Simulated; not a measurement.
**HoNbTe3: one candidate of a structure search**

The task: take a trial cell of HoNbTe3 to zero force and stress.

Computed with an electronic-structure code (DFT PBE, scalar-relativistic, plane waves, PAW; 4f electrons in the core of a trivalent norm-conserving potential, unless a step's input says otherwise).

**1. Starting point**

Symmetry: Pm-3m, No. 221, cubic system. The conventional cell has a = 5.237 Å, b = 5.237 Å, c = 5.237 Å, α = 90.00°, β = 90.00°, γ = 90.00°. Ho (site symmetry m-3m) has 12 Te at 3.70 Å as nearest neighbours. Around Nb (site symmetry m-3m) lie 6 Te at 2.62 Å. Te (site symmetry 4/mmm) is surrounded by 2 Nb at 2.62 Å and 4 Ho at 3.70 Å.

Coordinates:

```cif
data_structure
_symmetry_space_group_name_H-M 'P 1'
_symmetry_Int_Tables_number 1
_cell_length_a 5.2366
_cell_length_b 5.2366
_cell_length_c 5.2366
_cell_angle_alpha 90.000
_cell_angle_beta 90.000
_cell_angle_gamma 90.000
_cell_volume 143.60
loop_
_atom_site_label
_atom_site_type_symbol
_atom_site_fract_x
_atom_site_fract_y
_atom_site_fract_z
_atom_site_occupancy
Ho1 Ho 0.50000 0.50000 0.50000 1
Nb1 Nb 0.00000 0.00000 0.00000 1
Te1 Te 0.00000 0.50000 0.00000 1
Te2 Te 0.00000 0.00000 0.50000 1
Te3 Te 0.50000 0.00000 0.00000 1
```

The cell is invented: species swapped into a database cell of SrZrO3 (Pm-3m, No. 221), with Ho on the Sr sites, Nb on the Zr sites and Te on the O sites. Its size is a rough estimate.

**2. A first look at the guess**

Contents of input.yaml:

```yaml
crystal:
  lattice:
    - [5.23664014, 0.0, 0.0]
    - [0.0, 5.23664014, 0.0]
    - [0.0, 0.0, 5.23664014]
  atoms:
    - { symbol: Ho, position: [0.5, 0.5, 0.5] }
    - { symbol: Nb, position: [0.0, 0.0, 0.0] }
    - { symbol: Te, position: [0.0, 0.5, 0.0] }
    - { symbol: Te, position: [0.0, 0.0, 0.5] }
    - { symbol: Te, position: [0.5, 0.0, 0.0] }
basis:
  ecutwfc: 690
kpoints:
  mp_grid: { grid: [4, 4, 4] }
hamiltonian:
  xc: pbe
  pseudopotentials:
    kind: paw
    paw: { Ho: "pseudopotentials/pbe/nc/lanthanide_3plus/Ho.nc.paw" }
scf:
  occupations: { method: gaussian, width: 0.1 }
  lower_state_search: "off"
output:
  forces: true
  stress: true
  eigenvalues: true
```

Started as:

```console
> dft run input.yaml --threads 1 --pin off --max-ram 2560MiB --backend cpu --events-out ev --progress --plain --runs-dir out
```

Output (excerpt; [...] marks lines left out):

```text
Warning: RAYON_NUM_THREADS=1 ignored (pool sized by the plan → 1); use --threads N
Ho: read from a norm-conserving record beside PAW files; such a site has no one-centre terms, and under a hybrid no exact exchange with its core (scaled_semilocal), whatever hamiltonian.pseudopotentials.frozen_core_exchange says
[...]
Pseudopotentials: kind: paw
Pseudopotential: Ho, nc, valence charge 11, recommended cutoff 680.284656 eV (normal), <dir>
Pseudopotential: Nb, paw, valence charge 13, recommended cutoff 420 eV (normal), Nb.paw
Pseudopotential: Te, paw, valence charge 16, recommended cutoff 420 eV (normal), Te.paw
Functional definition: PBE
[...]
Crystal: 5 atoms, lattice volume = 143.601 Å³
[...]
SCF converged after 8 iterations
Free energy (F): -26693.483635 eV
[...]
E sigma→0 (E₀):  -26693.467856 eV
Entropy (-TS):   -0.031559 eV (-6.312 meV/atom)
Fermi energy:    11.670682 eV
[...]
--- Forces (eV/Å), atoms counted from 1 ---
  atom   1  Ho     0.00000000    -0.00000000     0.00000000
  atom   2  Nb    -0.00000000     0.00000000    -0.00000000
  atom   3  Te     0.00000000    -0.00000000     0.00000000
  atom   4  Te     0.00000000     0.00000000    -0.00000000
  atom   5  Te    -0.00000000    -0.00000000     0.00000000
[...]
--- Stress (GPa, compression-positive) ---
        7.065489      -0.000000       0.000000
        0.000000       7.065489       0.000000
        0.000000       0.000000       7.065489
  P = ⅓ Tr σ = 7.0655 GPa (70.655 kbar)
--- Band table (eV; the first three rows and the last of 10) ---
[...]
```

Run time: 9.6 s. Hardware: 1 thread of Arm Neoverse V1, shared host; peak memory 0.48 GiB.

From the probe: pressure 7.1 GPa, largest force 0.00 eV/Å, gap on this mesh none (metal). A guess like this is first relaxed loosely on the coarse mesh.

(Part 1 of 3 ends here.)
